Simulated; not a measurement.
# Sn3Se2S: further runs on a relaxed guess, part 4 of 4

This session takes a relaxed cell of Sn3Se2S and sets out to see whether it has a gap, which orbitals make up the states near it and how charge is shared, tighten the relaxation, compute its phonons and get its elastic tensor.

DFT PBE, scalar-relativistic, plane waves, PAW. Earlier steps stand in the parts before.

**7. Strained cells: the elastic tensor**

Contents of input.yaml:

```yaml
crystal:
  lattice:
    - [-2.1205785282, 2.1205785282, 8.9856922925]
    - [2.1205785282, -2.1205785282, 8.9856922925]
    - [2.1205785282, 2.1205785282, -8.9856922925]
  atoms:
    - { symbol: Sn, position: [0.8375429663, 0.8375429663, 0.0] }
    - { symbol: Sn, position: [0.5, 0.5, 0.0] }
    - { symbol: Sn, position: [0.1624570337, 0.1624570337, 0.0] }
    - { symbol: Se, position: [0.6667588181, 0.6667588181, 0.0] }
    - { symbol: Se, position: [0.3332411819, 0.3332411819, 0.0] }
    - { symbol: S, position: [0.0, 0.0, 0.0] }
basis:
  ecutwfc: 420
kpoints:
  mp_grid: { grid: [12, 12, 12] }
hamiltonian:
  xc: pbe
scf:
  occupations: { method: gaussian, width: 0.01 }
output:
  forces: true
  stress: true
  eigenvalues: true
elastic:
  mode: relaxed_ion
  stencil: two_point
```

Run with:

```sh
> dft run input.yaml --threads 4 --pin off --max-ram 8192MiB --backend cpu --events-out ev --progress --plain --runs-dir out
```

Output:

```text
Warning: RAYON_NUM_THREADS=4 ignored (pool sized by the plan → 4); use --threads N
Engine: dft, aarch64-unknown-linux-gnu
Pseudopotentials: kind: paw
Pseudopotential: Sn, paw, valence charge 14, recommended cutoff 420 eV (normal), Sn.paw
Pseudopotential: Se, paw, valence charge 16, recommended cutoff 420 eV (normal), Se.paw
Pseudopotential: S, paw, valence charge 6, recommended cutoff 420 eV (normal), S.paw
Functional definition: PBE
  parameter kappa = 0.804
  parameter beta = 0.06672455060314922
  exchange = pbe_x(kappa = kappa, mu = beta*pi^2/3)
  correlation = pbe_c(beta = beta)
Crystal: 6 atoms, lattice volume = 161.629 Å³
Basis set: ecut = 420 eV, 3151 PW (Γ), exchange–correlation on 128×128×128 points (8 copies of the dense FFT grid, shifted against one another)
Bands: 48, of which v1, the nominal top of the filled ones, is band 40 counted from 1 (39 counted from 0)
Symmetry: 16 space group operations
Space group: I4/mmm (ITA 139), of the structure as read, at distance tolerance 5.4e-5 Å
k-points: 163 of 1728
Non-local potential: Sn, projectors of the file, l = 0: 2, l = 1: 2, l = 2: 2, l = 3: 2
Non-local potential: Se, projectors of the file, l = 0: 2, l = 1: 2, l = 2: 3, l = 3: 1
Non-local potential: S, projectors of the file, l = 0: 2, l = 1: 2, l = 2: 2
PAW form: soft (Blöchl's): semilocal exchange-correlation on the pseudo side does not see the compensation charge
PAW one-centre angular grid: Sn, 590 points (default); XC on 64 Gauss nodes
PAW one-centre angular grid: Se, 590 points (default); XC on 64 Gauss nodes
PAW one-centre angular grid: S, 110 points (default); XC on 64 Gauss nodes
Initial density: superposition of atomic densities (neutral atoms: chi_scale 0, normalization atom), corrected by the library's trained network
Initial wavefunctions: pseudopotential atomic-orbital guess
Functional: x = pbe(κ = 0.804, μ = 0.2195149727645171), c = pbe(β = 0.06672455060314922)
SCF iter   1: F=—  HF=-29915.363249 eV  |F-HF|=—  |Δ(HF+E_count)|=         —  Δρ=7.85e-4  dr2=3.11e-3  ethr=1.77e-3  ⟨swp⟩=6.9  Hψ=30538  notcnv=0
preconditioner: auto → Resta (q_TF=auto, 2.427 Å⁻¹)  ε∞=2.9  [insulator: Δε(μ)=0.147 eV  Ē_g=16.379 eV  σ=0.010 eV  W_gap=1.00  n_scr=42 (ndim 8)  ℏωp=22.6 eV  f_vac=0.009  D(μ)=0.00/eV (n_scr^D=0)  ε∞_Penn≈2.9]
SCF iter   2: F=—  HF=-29915.361034 eV  |F-HF|=—  |Δ(HF+E_count)|=   2.22e-3  Δρ=5.89e-4  dr2=8.56e-4  ethr=3.89e-6  ⟨swp⟩=2.9  Hψ=16950  notcnv=0  defer=418
SCF iter   3: F=—  HF=-29915.360981 eV  |F-HF|=—  |Δ(HF+E_count)|=   5.24e-5  Δρ=1.92e-4  dr2=1.24e-4  ethr=1.07e-6  ⟨swp⟩=2.9  Hψ=14413  notcnv=0  defer=418
SCF iter   4: F=—  HF=-29915.360981 eV  |F-HF|=—  |Δ(HF+E_count)|=   2.13e-7  Δρ=8.05e-5  dr2=8.45e-6  ethr=1.55e-7  ⟨swp⟩=2.0  Hψ=9402  notcnv=0  defer=418
SCF iter   5: F=—  HF=-29915.361039 eV  |F-HF|=—  |Δ(HF+E_count)|=   5.74e-5  Δρ=1.51e-5  dr2=5.63e-7  ethr=1.06e-8  ⟨swp⟩=2.0  Hψ=12565  notcnv=0  defer=418
SCF iter   6: F=—  HF=-29915.361103 eV  |F-HF|=—  |Δ(HF+E_count)|=   6.42e-5  Δρ=6.78e-6  dr2=8.30e-8  ethr=7.04e-10  ⟨swp⟩=2.0  Hψ=13926  notcnv=0  defer=418
SCF iter   7: F=—  HF=-29915.361103 eV  |F-HF|=—  |Δ(HF+E_count)|=   9.18e-8  Δρ=1.99e-6  dr2=5.11e-9  ethr=1.04e-10  ⟨swp⟩=2.0  Hψ=13926  notcnv=0  defer=418
SCF iter   8: F=—  HF=-29915.361103 eV  |F-HF|=—  |Δ(HF+E_count)|=   4.34e-9  Δρ=4.02e-7  dr2=3.06e-10  ethr=6.39e-12  ⟨swp⟩=2.0  Hψ=13926  notcnv=0  defer=418
SCF iter   9: F=—  HF=-29915.361103 eV  |F-HF|=—  |Δ(HF+E_count)|=  5.82e-11  Δρ=1.35e-7  dr2=2.79e-11  ethr=3.83e-13 (applied; sched 1.00e-12)  ⟨swp⟩=2.0  Hψ=12292  notcnv=0  defer=418
SCF iter  10: F=—  HF=-29915.361103 eV  |F-HF|=—  |Δ(HF+E_count)|=  1.46e-11  Δρ=2.17e-8  dr2=6.96e-13  ethr=3.48e-14 (applied; sched 1.00e-12)  ⟨swp⟩=2.0  Hψ=13926  notcnv=0  defer=418
SCF iter  11: F=-29915.361103 eV  HF=-29915.361103 eV  |F-HF|=0.00e0  |Δ(HF+E_count)|=  7.28e-12  Δρ=5.28e-9  dr2=4.54e-14  ethr=1.00e-12  ⟨swp⟩=9.6  Hψ=35526  notcnv=0
SCF 1 converged in 11 iterations: F = -29915.361103 eV  dr2 = 4.54e-14
relax step   1: F+E_penalty+E_count = -29915.36110300 eV  Δ(F+E_penalty+E_count) = +0.000e0 eV  max|allowed force component| = 7.599e-4 eV/Å  Δτ_max = 0.0000 Å  (11 SCF iters, accepted)
Initial density: handed on by an earlier stage of this run
Initial wavefunctions: pseudopotential atomic-orbital guess (no wavefunctions were taken with the density)
iter 1 solved again at ethr=8.48e-6 eV; its pass at ethr=3.10e-3 eV (dr2=6.79e-3 eV) is discarded
SCF iter   1: F=—  HF=-29915.362586 eV  |F-HF|=—  |Δ(HF+E_count)|=         —  Δρ=1.43e-3  dr2=6.86e-3  ethr=8.48e-6  ⟨swp⟩=3.4  Hψ=47173  notcnv=0
preconditioner: auto → Resta (q_TF=auto, 2.427 Å⁻¹)  ε∞=2.9  [insulator: Δε(μ)=0.137 eV  Ē_g=16.380 eV  σ=0.010 eV  W_gap=1.00  n_scr=42 (ndim 8)  ℏωp=22.6 eV  f_vac=0.010  D(μ)=0.00/eV (n_scr^D=0)  ε∞_Penn≈2.9]
SCF iter   2: F=—  HF=-29915.361012 eV  |F-HF|=—  |Δ(HF+E_count)|=   1.57e-3  Δρ=4.46e-4  dr2=1.37e-4  ethr=8.48e-6  ⟨swp⟩=3.6  Hψ=15406  notcnv=0
SCF iter   3: F=—  HF=-29915.360976 eV  |F-HF|=—  |Δ(HF+E_count)|=   3.66e-5  Δρ=1.53e-4  dr2=1.26e-5  ethr=1.71e-7  ⟨swp⟩=2.0  Hψ=14901  notcnv=0
SCF iter   4: F=—  HF=-29915.361038 eV  |F-HF|=—  |Δ(HF+E_count)|=   6.28e-5  Δρ=1.73e-5  dr2=5.70e-7  ethr=1.58e-8  ⟨swp⟩=2.0  Hψ=14973  notcnv=0
SCF iter   5: F=—  HF=-29915.361103 eV  |F-HF|=—  |Δ(HF+E_count)|=   6.51e-5  Δρ=3.46e-6  dr2=2.28e-8  ethr=7.12e-10  ⟨swp⟩=2.0  Hψ=13692  notcnv=0
SCF iter   6: F=—  HF=-29915.361103 eV  |F-HF|=—  |Δ(HF+E_count)|=   7.48e-9  Δρ=8.14e-7  dr2=1.96e-9  ethr=2.84e-11  ⟨swp⟩=2.0  Hψ=14344  notcnv=0
SCF iter   7: F=—  HF=-29915.361103 eV  |F-HF|=—  |Δ(HF+E_count)|=  2.84e-10  Δρ=3.36e-7  dr2=2.90e-10  ethr=2.44e-12  ⟨swp⟩=2.0  Hψ=14344  notcnv=0
SCF iter   8: F=—  HF=-29915.361103 eV  |F-HF|=—  |Δ(HF+E_count)|=  1.46e-11  Δρ=1.05e-7  dr2=2.15e-11  ethr=3.63e-13 (applied; sched 1.00e-12)  ⟨swp⟩=2.0  Hψ=14344  notcnv=0
SCF iter   9: F=—  HF=-29915.361103 eV  |F-HF|=—  |Δ(HF+E_count)|=  2.18e-11  Δρ=3.08e-8  dr2=2.07e-12  ethr=2.68e-14 (applied; sched 1.00e-12)  ⟨swp⟩=2.2  Hψ=12656  notcnv=0
SCF iter  10: F=—  HF=-29915.361103 eV  |F-HF|=—  |Δ(HF+E_count)|=  7.28e-12  Δρ=9.42e-9  dr2=2.12e-13  ethr=2.59e-15 (applied; sched 1.00e-12)  ⟨swp⟩=2.0  Hψ=12709  notcnv=0
SCF iter  11: F=-29915.361103 eV  HF=-29915.361103 eV  |F-HF|=0.00e0  |Δ(HF+E_count)|=  1.46e-11  Δρ=3.33e-9  dr2=2.68e-14  ethr=1.00e-12  ⟨swp⟩=4.9  Hψ=26557  notcnv=0
SCF 2 converged in 11 iterations: F = -29915.361103 eV  dr2 = 2.68e-14
relax step   2: F+E_penalty+E_count = -29915.36110335 eV  Δ(F+E_penalty+E_count) = -3.589e-7 eV  max|allowed force component| = 2.264e-4 eV/Å  Δτ_max = 0.0002 Å  (11 SCF iters, accepted)
Initial wavefunctions: those handed on with the density
iter 1 solved again at ethr=2.07e-11 eV; its pass at ethr=3.10e-3 eV (dr2=1.66e-8 eV) is discarded
SCF iter   1: F=—  HF=-29915.361050 eV  |F-HF|=—  |Δ(HF+E_count)|=         —  Δρ=2.67e-6  dr2=1.72e-8  ethr=2.07e-11  ⟨swp⟩=2.5  Hψ=24968  notcnv=0
preconditioner: auto → Resta (q_TF=auto, 2.427 Å⁻¹)  ε∞=2.9  [insulator: Δε(μ)=0.140 eV  Ē_g=16.381 eV  σ=0.010 eV  W_gap=1.00  n_scr=42 (ndim 8)  ℏωp=22.6 eV  f_vac=0.010  D(μ)=0.00/eV (n_scr^D=0)  ε∞_Penn≈2.9]
SCF iter   2: F=—  HF=-29915.361103 eV  |F-HF|=—  |Δ(HF+E_count)|=   5.36e-5  Δρ=1.16e-6  dr2=4.55e-9  ethr=2.07e-11  ⟨swp⟩=2.0  Hψ=11482  notcnv=0
SCF iter   3: F=—  HF=-29915.361103 eV  |F-HF|=—  |Δ(HF+E_count)|=  6.33e-10  Δρ=5.22e-7  dr2=9.40e-10  ethr=5.69e-12  ⟨swp⟩=2.0  Hψ=8258  notcnv=0
SCF iter   4: F=—  HF=-29915.361103 eV  |F-HF|=—  |Δ(HF+E_count)|=  5.09e-11  Δρ=1.12e-7  dr2=1.98e-11  ethr=1.17e-12  ⟨swp⟩=2.0  Hψ=9356  notcnv=0
SCF iter   5: F=—  HF=-29915.361103 eV  |F-HF|=—  |Δ(HF+E_count)|=  3.64e-12  Δρ=2.96e-8  dr2=1.38e-12  ethr=2.47e-14 (applied; sched 1.00e-12)  ⟨swp⟩=2.0  Hψ=13928  notcnv=0  defer=306
SCF iter   6: F=—  HF=-29915.361103 eV  |F-HF|=—  |Δ(HF+E_count)|=  3.64e-12  Δρ=9.55e-9  dr2=1.49e-13  ethr=1.73e-15 (applied; sched 1.00e-12)  ⟨swp⟩=2.0  Hψ=13928  notcnv=0  defer=416
iter 7 did not close the SCF: its close was put off for the readings that it lacked (scf_convergence_deferred on its scf_iter line)
SCF iter   7: F=-29915.361103 eV  HF=-29915.361103 eV  |F-HF|=0.00e0  |Δ(HF+E_count)|=  7.28e-12  Δρ=3.56e-9  dr2=2.41e-14  ethr=1.86e-16 (applied; sched 1.00e-12)  ⟨swp⟩=2.0  Hψ=13928  notcnv=0  defer=416
iter 8 did not close the SCF: its close was put off for the readings that it lacked (scf_convergence_deferred on its scf_iter line)
SCF iter   8: F=-29915.361103 eV  HF=-29915.361103 eV  |F-HF|=3.64e-12  |Δ(HF+E_count)|=  7.28e-12  Δρ=9.72e-10  dr2=1.66e-15  ethr=1.25e-16 (applied; sched 1.00e-12)  ⟨swp⟩=2.0  Hψ=9007  notcnv=0  defer=416
iter 9 did not close the SCF: its close was put off for the readings that it lacked (scf_convergence_deferred on its scf_iter line)
SCF iter   9: F=-29915.361103 eV  HF=-29915.361103 eV  |F-HF|=7.28e-12  |Δ(HF+E_count)|=    0.00e0  Δρ=2.57e-10  dr2=1.35e-16  ethr=1.25e-16 (applied; sched 1.00e-12)  ⟨swp⟩=1.0  Hψ=7408  notcnv=0  defer=416
iter 10 did not close the SCF: its close was put off for the readings that it lacked (scf_convergence_deferred on its scf_iter line)
SCF iter  10: F=-29915.361103 eV  HF=-29915.361103 eV  |F-HF|=7.28e-12  |Δ(HF+E_count)|=    0.00e0  Δρ=6.34e-11  dr2=9.43e-18  ethr=1.25e-16 (applied; sched 1.00e-12)  ⟨swp⟩=1.0  Hψ=7408  notcnv=0  defer=416
SCF iter  11: F=-29915.361103 eV  HF=-29915.361103 eV  |F-HF|=7.28e-12  |Δ(HF+E_count)|=  7.28e-12  Δρ=1.89e-11  dr2=1.68e-18  ethr=1.00e-12  ⟨swp⟩=1.0  Hψ=15896  notcnv=0
SCF 3 converged in 11 iterations: F = -29915.361103 eV  dr2 = 1.68e-18
relax step   3: F+E_penalty+E_count = -29915.36110337 eV  Δ(F+E_penalty+E_count) = -1.400e-8 eV  max|allowed force component| = 8.959e-5 eV/Å  Δτ_max = 0.0001 Å  (11 SCF iters, accepted)
[... from here on, the SCF cycles and remarks between the steps are left out ...]
relax step   4: F+E_penalty+E_count = -29915.36110337 eV  Δ(F+E_penalty+E_count) = -4.089e-9 eV  max|allowed force component| = 2.309e-6 eV/Å  Δτ_max = 0.0000 Å  (10 SCF iters, accepted)
relax step   1: F+E_penalty+E_count = -29915.36092199 eV  Δ(F+E_penalty+E_count) = +0.000e0 eV  max|allowed force component| = 5.638e-4 eV/Å  Δτ_max = 0.0000 Å  (11 SCF iters, accepted)
relax step   2: F+E_penalty+E_count = -29915.36092211 eV  Δ(F+E_penalty+E_count) = -1.182e-7 eV  max|allowed force component| = 8.554e-6 eV/Å  Δτ_max = 0.0002 Å  (8 SCF iters, accepted)
relax step   1: F+E_penalty+E_count = -29915.36093222 eV  Δ(F+E_penalty+E_count) = +0.000e0 eV  max|allowed force component| = 5.591e-4 eV/Å  Δτ_max = 0.0000 Å  (11 SCF iters, accepted)
relax step   2: F+E_penalty+E_count = -29915.36093233 eV  Δ(F+E_penalty+E_count) = -1.077e-7 eV  max|allowed force component| = 1.875e-4 eV/Å  Δτ_max = 0.0002 Å  (11 SCF iters, accepted)
relax step   3: F+E_penalty+E_count = -29915.36093234 eV  Δ(F+E_penalty+E_count) = -1.191e-8 eV  max|allowed force component| = 3.276e-5 eV/Å  Δτ_max = 0.0001 Å  (11 SCF iters, accepted)
relax step   1: F+E_penalty+E_count = -29915.36085125 eV  Δ(F+E_penalty+E_count) = +0.000e0 eV  max|allowed force component| = 2.968e-3 eV/Å  Δτ_max = 0.0000 Å  (11 SCF iters, accepted)
relax step   2: F+E_penalty+E_count = -29915.36085378 eV  Δ(F+E_penalty+E_count) = -2.526e-6 eV  max|allowed force component| = 9.540e-4 eV/Å  Δτ_max = 0.0010 Å  (8 SCF iters, accepted)
relax step   3: F+E_penalty+E_count = -29915.36085414 eV  Δ(F+E_penalty+E_count) = -3.649e-7 eV  max|allowed force component| = 3.642e-5 eV/Å  Δτ_max = 0.0003 Å  (7 SCF iters, accepted)
relax step   1: F+E_penalty+E_count = -29915.36085286 eV  Δ(F+E_penalty+E_count) = +0.000e0 eV  max|allowed force component| = 2.923e-3 eV/Å  Δτ_max = 0.0000 Å  (11 SCF iters, accepted)
relax step   2: F+E_penalty+E_count = -29915.36085552 eV  Δ(F+E_penalty+E_count) = -2.665e-6 eV  max|allowed force component| = 1.012e-3 eV/Å  Δτ_max = 0.0010 Å  (8 SCF iters, accepted)
relax step   3: F+E_penalty+E_count = -29915.36085590 eV  Δ(F+E_penalty+E_count) = -3.738e-7 eV  max|allowed force component| = 5.264e-5 eV/Å  Δτ_max = 0.0003 Å  (8 SCF iters, accepted)
relax step   4: F+E_penalty+E_count = -29915.36085590 eV  Δ(F+E_penalty+E_count) = -9.313e-10 eV  max|allowed force component| = 1.512e-7 eV/Å  Δτ_max = 0.0000 Å  (10 SCF iters, accepted)
relax step   1: F+E_penalty+E_count = -29915.36106498 eV  Δ(F+E_penalty+E_count) = +0.000e0 eV  max|allowed force component| = 1.039e-3 eV/Å  Δτ_max = 0.0000 Å  (10 SCF iters, accepted)
relax step   2: F+E_penalty+E_count = -29915.36106548 eV  Δ(F+E_penalty+E_count) = -5.010e-7 eV  max|allowed force component| = 8.229e-4 eV/Å  Δτ_max = 0.0007 Å  (8 SCF iters, accepted)
relax step   3: F+E_penalty+E_count = -29915.36106618 eV  Δ(F+E_penalty+E_count) = -6.974e-7 eV  max|allowed force component| = 1.786e-4 eV/Å  Δτ_max = 0.0005 Å  (8 SCF iters, accepted)
relax step   4: F+E_penalty+E_count = -29915.36106621 eV  Δ(F+E_penalty+E_count) = -3.072e-8 eV  max|allowed force component| = 9.852e-5 eV/Å  Δτ_max = 0.0001 Å  (11 SCF iters, accepted)
relax step   5: F+E_penalty+E_count = -29915.36106621 eV  Δ(F+E_penalty+E_count) = -2.950e-9 eV  max|allowed force component| = 1.563e-6 eV/Å  Δτ_max = 0.0000 Å  (10 SCF iters, accepted)
relax step   1: F+E_penalty+E_count = -29915.36106498 eV  Δ(F+E_penalty+E_count) = +0.000e0 eV  max|allowed force component| = 1.039e-3 eV/Å  Δτ_max = 0.0000 Å  (10 SCF iters, accepted)
relax step   2: F+E_penalty+E_count = -29915.36106548 eV  Δ(F+E_penalty+E_count) = -5.010e-7 eV  max|allowed force component| = 8.229e-4 eV/Å  Δτ_max = 0.0007 Å  (8 SCF iters, accepted)
relax step   3: F+E_penalty+E_count = -29915.36106618 eV  Δ(F+E_penalty+E_count) = -6.975e-7 eV  max|allowed force component| = 1.786e-4 eV/Å  Δτ_max = 0.0005 Å  (8 SCF iters, accepted)
SCF iter   1: F=—  HF=-29915.361013 eV  |F-HF|=—  |Δ(HF+E_count)|=         —  Δρ=7.85e-6  dr2=6.08e-8  ethr=7.05e-10  ⟨swp⟩=4.0  Hψ=67313  notcnv=0  defer=1221
SCF iter   2: F=—  HF=-29915.361066 eV  |F-HF|=—  |Δ(HF+E_count)|=   5.36e-5  Δρ=3.77e-6  dr2=1.38e-8  ethr=7.60e-11  ⟨swp⟩=2.0  Hψ=32198  notcnv=0  defer=1224
SCF iter   3: F=—  HF=-29915.361066 eV  |F-HF|=—  |Δ(HF+E_count)|=  8.00e-11  Δρ=6.68e-7  dr2=7.58e-10  ethr=1.72e-11  ⟨swp⟩=2.0  Hψ=40643  notcnv=0  defer=1224
SCF iter   4: F=—  HF=-29915.361066 eV  |F-HF|=—  |Δ(HF+E_count)|=  2.44e-10  Δρ=1.88e-7  dr2=5.85e-11  ethr=9.47e-13 (applied; sched 1.00e-12)  ⟨swp⟩=2.1  Hψ=33189  notcnv=0  defer=1229
SCF iter   5: F=—  HF=-29915.361066 eV  |F-HF|=—  |Δ(HF+E_count)|=  7.28e-12  Δρ=4.71e-8  dr2=5.24e-12  ethr=7.31e-14 (applied; sched 1.00e-12)  ⟨swp⟩=2.0  Hψ=33507  notcnv=0  defer=1241
SCF iter   6: F=—  HF=-29915.361066 eV  |F-HF|=—  |Δ(HF+E_count)|=  7.28e-12  Δρ=1.52e-8  dr2=3.95e-13  ethr=6.55e-15 (applied; sched 1.00e-12)  ⟨swp⟩=2.0  Hψ=40660  notcnv=0  defer=1241
iter 7 did not close the SCF: its close was put off for the readings that it lacked (scf_convergence_deferred on its scf_iter line)
SCF iter   7: F=-29915.361066 eV  HF=-29915.361066 eV  |F-HF|=0.00e0  |Δ(HF+E_count)|=  7.28e-12  Δρ=5.09e-9  dr2=4.17e-14  ethr=4.93e-16 (applied; sched 1.00e-12)  ⟨swp⟩=2.0  Hψ=40694  notcnv=0  defer=1241
iter 8 did not close the SCF: its close was put off for the readings that it lacked (scf_convergence_deferred on its scf_iter line)
SCF iter   8: F=-29915.361066 eV  HF=-29915.361066 eV  |F-HF|=0.00e0  |Δ(HF+E_count)|=  3.64e-12  Δρ=1.64e-9  dr2=3.76e-15  ethr=1.25e-16 (applied; sched 1.00e-12)  ⟨swp⟩=2.0  Hψ=40671  notcnv=0  defer=1241
iter 9 did not close the SCF: its close was put off for the readings that it lacked (scf_convergence_deferred on its scf_iter line)
SCF iter   9: F=-29915.361066 eV  HF=-29915.361066 eV  |F-HF|=7.28e-12  |Δ(HF+E_count)|=  7.28e-12  Δρ=4.94e-10  dr2=4.95e-16  ethr=1.25e-16 (applied; sched 1.00e-12)  ⟨swp⟩=1.0  Hψ=21607  notcnv=0  defer=1241
iter 10 did not close the SCF: its close was put off for the readings that it lacked (scf_convergence_deferred on its scf_iter line)
SCF iter  10: F=-29915.361066 eV  HF=-29915.361066 eV  |F-HF|=3.64e-12  |Δ(HF+E_count)|=  1.82e-11  Δρ=1.17e-10  dr2=1.92e-17  ethr=1.25e-16 (applied; sched 1.00e-12)  ⟨swp⟩=1.0  Hψ=21607  notcnv=0  defer=1241
SCF iter  11: F=-29915.361066 eV  HF=-29915.361066 eV  |F-HF|=3.64e-12  |Δ(HF+E_count)|=  7.28e-12  Δρ=3.36e-11  dr2=1.36e-18  ethr=1.00e-12  ⟨swp⟩=1.5  Hψ=47292  notcnv=0
SCF 31 converged in 11 iterations: F = -29915.361066 eV  dr2 = 1.36e-18
relax step   4: F+E_penalty+E_count = -29915.36106621 eV  Δ(F+E_penalty+E_count) = -3.073e-8 eV  max|allowed force component| = 9.853e-5 eV/Å  Δτ_max = 0.0001 Å  (11 SCF iters, accepted)
SCF iter   1: F=—  HF=-29915.361013 eV  |F-HF|=—  |Δ(HF+E_count)|=         —  Δρ=1.40e-6  dr2=2.19e-9  ethr=2.37e-11  ⟨swp⟩=5.0  Hψ=98243  notcnv=0  defer=1221
Step cancelled. What follows is not a result of the run: it is the report of the last solve that finished, which converged after 11 SCF iterations.
Free energy (F): -29915.361066 eV
Harris-Foulkes:  -29915.361066 eV  (|F-HF|=3.64e-12)
Internal energy: -29915.361066 eV  (E = F + TS)
E sigma→0 (E₀):  -29915.361066 eV
Fermi energy:    8.819004 eV
--- Per-component energies (eV) ---
  E_band       = -1078.972930
  E_kinetic    = 895.768786
  E_local      = -8182.127559  (includes V_loc(G=0)·N_el)
  E_nonlocal   = -1261.772442
  E_hartree    = 4327.740768
  E_xc         = -1455.119238
  E_vxc        = -572.879769  (∫ρ·V_xc dr)
  E_paw        = -16819.813891  (= ΣΔE_a)
  E_vpaw       = -613.442265  (= ΣTr[D̂ρ^β])
  E_aug_tail   = -0.001216  (compensation charges beyond the density's cutoff)
  E_ewald      = -7420.036274
  E_smearing   = -0.000000  (= −TS)
  E_closure    = 0.000000  (closes the sum)
  Σ components = -29915.361066   (vs F -29915.361066, Δ=0.00e0)
--- Forces (eV/Å), atoms counted from 1 ---
  atom   1  Sn    -0.00000000    -0.00000058     0.00001908
  atom   2  Sn    -0.00000000     0.00000000     0.00000000
  atom   3  Sn     0.00000000     0.00000058    -0.00001908
  atom   4  Se    -0.00000000    -0.00000109    -0.00009853
  atom   5  Se     0.00000000     0.00000109     0.00009853
  atom   6  S     -0.00000000    -0.00000000     0.00000000
  max |Σ_I F_I| component: 1.23e-28 eV/Å
End of that report.
Error: SIGTERM received: cancelled by the caller after 1 completed SCF iterations
```

Wall time 17 min (4 threads of Arm Neoverse V2, shared host).

The run hit its time limit, so its numbers aren't used.

**8. Summary of results**

What follows sums up all 4 parts.

| quantity | value |
| --- | --- |
| gap | 0.12 eV, indirect on the path |
| Bader charges | Sn +0.89 to +0.96, Se -0.87, S -1.00 e |

**Reading.** It has a gap of 0.12 eV, with the valence top at S and the conduction bottom between P and N on the path. Of the projected weight, the top eV of the valence band is Se 4p (43 %) and Sn 5s (24 %), and the lowest eV of the conduction band Sn 5p (74 %). Bader charges of up to 1.0 e point to polar bonding.

Spin-orbit coupling is left out, though the cell holds Sn; it can move the gap.
